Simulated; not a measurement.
# CoGe: magnetic states

The task, for CoGe: relax the cell, then find which magnetic order is lowest.

Program: an electronic-structure code. Level of theory: DFT r2SCAN, scalar-relativistic, plane waves, PAW. These are calculated values, not measurements.

## (1) The starting structure

Symmetry: R-3m, No. 166, trigonal system. The conventional cell has a = 2.642 Å, b = 2.642 Å, c = 12.942 Å, α = 90.00°, β = 90.00°, γ = 120.00°. Around Co (site symmetry -3m) lie 6 Ge at 2.64 Å and 6 Co at 2.64 Å. Ge (site symmetry -3m) is surrounded by 6 Co at 2.64 Å and 6 Ge at 2.64 Å.

Coordinates:

```cif
data_structure
_symmetry_space_group_name_H-M 'R-3m:H'
_symmetry_Int_Tables_number 166
_cell_length_a 2.6418
_cell_length_b 2.6418
_cell_length_c 12.9424
_cell_angle_alpha 90.000
_cell_angle_beta 90.000
_cell_angle_gamma 120.000
_cell_volume 78.23
loop_
_atom_site_label
_atom_site_type_symbol
_atom_site_symmetry_multiplicity
_atom_site_Wyckoff_symbol
_atom_site_fract_x
_atom_site_fract_y
_atom_site_fract_z
_atom_site_occupancy
Co1 Co 3 a 0.00000 0.00000 0.00000 1
Ge1 Ge 3 b 0.33333 0.66667 0.16667 1
```

This is a hypothetical structure, made by putting the elements on a prototype's sites.

## (2) Quick check of gap, pressure and forces

input.yaml

```yaml
crystal:
  lattice:
    - [1.8680674794, 1.8680674794, 3.7361349588]
    - [1.8680674794, 3.7361349588, 1.8680674794]
    - [3.7361349588, 1.8680674794, 1.8680674794]
  atoms:
    - { symbol: Co, position: [0.0, 0.0, 0.0], spin: 2.0 }
    - { symbol: Ge, position: [0.5, 0.5, 0.5] }
basis:
  ecutwfc: 500
kpoints:
  mp_grid: { grid: [6, 6, 6] }
hamiltonian:
  xc: r2scan
scf:
  occupations: { method: gaussian, width: 0.1 }
  lower_state_search: "off"
output:
  forces: true
  stress: true
  eigenvalues: true
  populations: true
magnetization:
  spin_polarized: true
```

On the command line:

```sh
> dft run input.yaml --threads 1 --pin off --max-ram 2560MiB --backend cpu --events-out ev --progress --plain --runs-dir out
```

The log of the run (excerpt; [...] marks lines left out):

```text
[...]
this state was not tested for a lower state beside it, because the mixer in use, unlike msr1, does not test its closes by its own steps (another_mixer; see scf.mixing.algorithm and scf.lower_state_search)
SCF converged after 24 iterations
Magnetization: 1.5496 μB (16.2748 up, 14.7252 down)
Absolute magnetization: 1.8156 μB (∫|ρ↑−ρ↓|, with the PAW one-centre terms)
Spin contamination: 0.0882 ħ² per cell (⟨S²⟩ above its minimum at these occupations)
Per-site moments (μB) at R_I (Å): [(1.6652791661283124, 1.089761625478186), (-0.022553002976340067, 1.089761625478186)]
Free energy (F): -9433.784004 eV
[...]
E sigma→0 (E₀):  -9433.781016 eV
Entropy (-TS):   -0.005976 eV (-2.988 meV/atom)
Fermi energy:    16.561194 eV
[...]
--- Forces (eV/Å), atoms counted from 1 ---
  atom   1  Co     0.00000000     0.00000000    -0.00000000
  atom   2  Ge    -0.00000000    -0.00000000    -0.00000000
[...]
--- Stress (GPa, compression-positive) ---
        2.334507     -10.981502     -10.981502
      -10.981502       2.334507     -10.981502
      -10.981502     -10.981502       2.334507
  P = ⅓ Tr σ = 2.3345 GPa (23.345 kbar)
--- Band table (eV; the first three rows and the last of 64) ---
[... band rows left out ...]
[...]
--- Löwdin populations: 2 sites ---
  site symbol       q [e]    m [muB]
     0     Co     16.4954     1.6320
     1     Ge     14.2870    -0.0358
  spilling = 0.007020 (of n_electrons = 31.000000)
```


By site:

```tsv
atom	moment in the atom's sphere (μB)	Löwdin electrons
Co1	1.67	16.50
Ge2	-0.02	14.29
```

The Löwdin counts miss 0.22 of the 31 electrons, which the atomic orbitals do not span, so they are no charges.

From the probe: pressure 2.3 GPa, largest force 0.00 eV/Å, gap on this mesh none (metal). The gap decides the next run's mesh: 18×18×18 points.

(Continued in part 2 of 3.)

Wall time of the runs with 2 atoms in the input, where recorded: r2SCAN single point (5 runs), 16 s to 3.8 min each; r2SCAN cell relaxation, 22 min. They ran on one thread of Arm Neoverse V2. The times give a sense of scale, and aren't a controlled comparison. The hosts were shared with other jobs. The program was a development build.
